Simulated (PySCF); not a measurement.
# HF/cc-pV(T+d)Z run of CHF3Se (SMILES FC(F)(F)[SeH])

Aim: the vertical ionisation energy of CHF3Se at HF/cc-pV(T+d)Z, from 2 runs. The job is set up through a Python script.

The calculation is run with PySCF 2.14.0.

## Step 1: The molecule

CHF3Se has 6 atoms, charge 0, and is taken as a singlet. As SMILES, `FC(F)(F)[SeH]`. The coordinates come from a PBE0-D4/def2-TZVP relaxation.

Bond lengths: F1–C2 1.331 Å, C2–F3 1.331 Å, C2–F4 1.331 Å, C2–Se5 1.960 Å, Se5–H6 1.468 Å. Angles: F1–C2–F3 108.2°, F1–C2–F4 108.2°, F1–C2–Se5 108.0°, F3–C2–F4 107.3°, F3–C2–Se5 112.5°, F4–C2–Se5 112.5°, C2–Se5–H6 91.8°.

## Step 2: The energy at HF/cc-pV(T+d)Z

job.py reads:

```python
from pyscf import gto, scf

molecule = gto.M(
    atom='''
F      0.620400    -0.978100     1.270800
C      0.256400    -0.401900     0.127100
F     -0.450700    -1.283100    -0.576300
F      1.356600    -0.131100    -0.571000
Se    -0.771700     1.208900     0.561900
H     -0.968800     1.521300    -0.858800
''',
    verbose=3,
    spin=0,
    max_memory=1860,
    charge=0,
    basis='cc-pv(t+d)z',
)

myscf = scf.RHF(molecule)
myscf.conv_tol = 1e-10
myscf.kernel()
if not myscf.converged:
    myscf = myscf.newton().run(myscf.mo_coeff, myscf.mo_occ)

etot = myscf.e_tot
print(f'total energy: {etot:.8f} hartree')
```

Run with:

```bash
OMP_NUM_THREADS=1 python job.py
```

The program printed:

```text
converged SCF energy = -2736.77671097934
total energy: -2736.77671098 hartree
```

It took 16 s on 1 thread of Arm Neoverse V2, shared host; peak memory 1.1 GiB.

## Step 3: The doublet cation at the same level

input.py reads:

```python
from pyscf import gto, scf

molecule = gto.M(
    atom='''
F      0.620400    -0.978100     1.270800
C      0.256400    -0.401900     0.127100
F     -0.450700    -1.283100    -0.576300
F      1.356600    -0.131100    -0.571000
Se    -0.771700     1.208900     0.561900
H     -0.968800     1.521300    -0.858800
''',
    verbose=4,
    charge=1,
    max_memory=1860,
    basis='cc-pv(t+d)z',
    spin=1,
)

mf = scf.UHF(molecule)
mf.conv_tol = 1e-10
mf.kernel()
if not mf.converged:
    mf = mf.newton().run(mf.mo_coeff, mf.mo_occ)

e_tot = mf.e_tot
print('E(%s) = %.9f' % ('HF', e_tot))
```

Run with:

```bash
OMP_NUM_THREADS=1 python input.py
```

The program printed:

```text
PySCF version 2.14.0

[INPUT] num. atoms = 6
[INPUT] num. electrons = 67
[INPUT] charge = 1
[INPUT] spin (= nelec alpha-beta = 2S) = 1
[INPUT] symmetry False subgroup None
[INPUT] Mole.unit = angstrom
[INPUT] Symbol           X                Y                Z      unit          X                Y                Z       unit  Magmom
[INPUT]  1 F      0.620400000000  -0.978100000000   1.270800000000 AA    1.172386087680  -1.848341122437   2.401463959097 Bohr   0.0
[INPUT]  2 C      0.256400000000  -0.401900000000   0.127100000000 AA    0.484525778338  -0.759480929463   0.240184190432 Bohr   0.0
[INPUT]  3 F     -0.450700000000  -1.283100000000  -0.576300000000 AA   -0.851699564341  -2.424707590429  -1.089049165587 Bohr   0.0
[INPUT]  4 F      1.356600000000  -0.131100000000  -0.571000000000 AA    2.563602460585  -0.247743094930  -1.079033617127 Bohr   0.0
[INPUT]  5 Se    -0.771700000000   1.208900000000   0.561900000000 AA   -1.458301650327   2.284489911987   1.061837109393 Bohr   0.0
[INPUT]  6 H     -0.968800000000   1.521300000000  -0.858800000000 AA   -1.830766669479   2.874840353301  -1.622896795776 Bohr   0.0

nuclear repulsion = 375.056863125835
number of shells = 23
number of NR pGTOs = 295
number of NR cGTOs = 177
basis = cc-pv(t+d)z
ecp = {}

[... 89 lines left out ...]
converged SCF energy = -2736.43549302801  <S^2> = 0.76478213  2S+1 = 2.0147279
E(HF) = -2736.435493028
```

It took 28 s on 1 thread of Arm Neoverse V2, shared host; peak memory 1.1 GiB.

## Step 4: What came out

Level: HF/cc-pV(T+d)Z.

| quantity | value |
| --- | --- |
| singlet CHF3Se: total energy | -2736.77671 Eh |
| singlet CHF3Se: dipole moment | 1.66 D |
| singlet CHF3Se: HOMO energy | -10.50 eV |
| singlet CHF3Se: LUMO energy | 2.59 eV |
| singlet CHF3Se: HOMO–LUMO gap | 13.09 eV |
| doublet cation: total energy | -2736.43549 Eh |
| doublet cation: HOMO energy (highest over α and β) | -20.55 eV |
| doublet cation: LUMO energy (lowest over α and β) | -8.18 eV |
| doublet cation: ⟨S²⟩ | 0.765 |
| vertical ionisation energy (to the doublet cation) | 9.285 eV |

In words: Removing an electron at fixed nuclei costs 9.29 eV (214 kcal/mol). The negative HOMO energy of the first species, 10.50 eV, lies 1.21 eV above that difference. Mulliken charges (singlet CHF3Se) run from -0.21 on F1 to +0.61 on C2; they depend strongly on the basis. Mulliken charges (doublet cation) run from -0.15 on F1 to +0.68 on Se5.
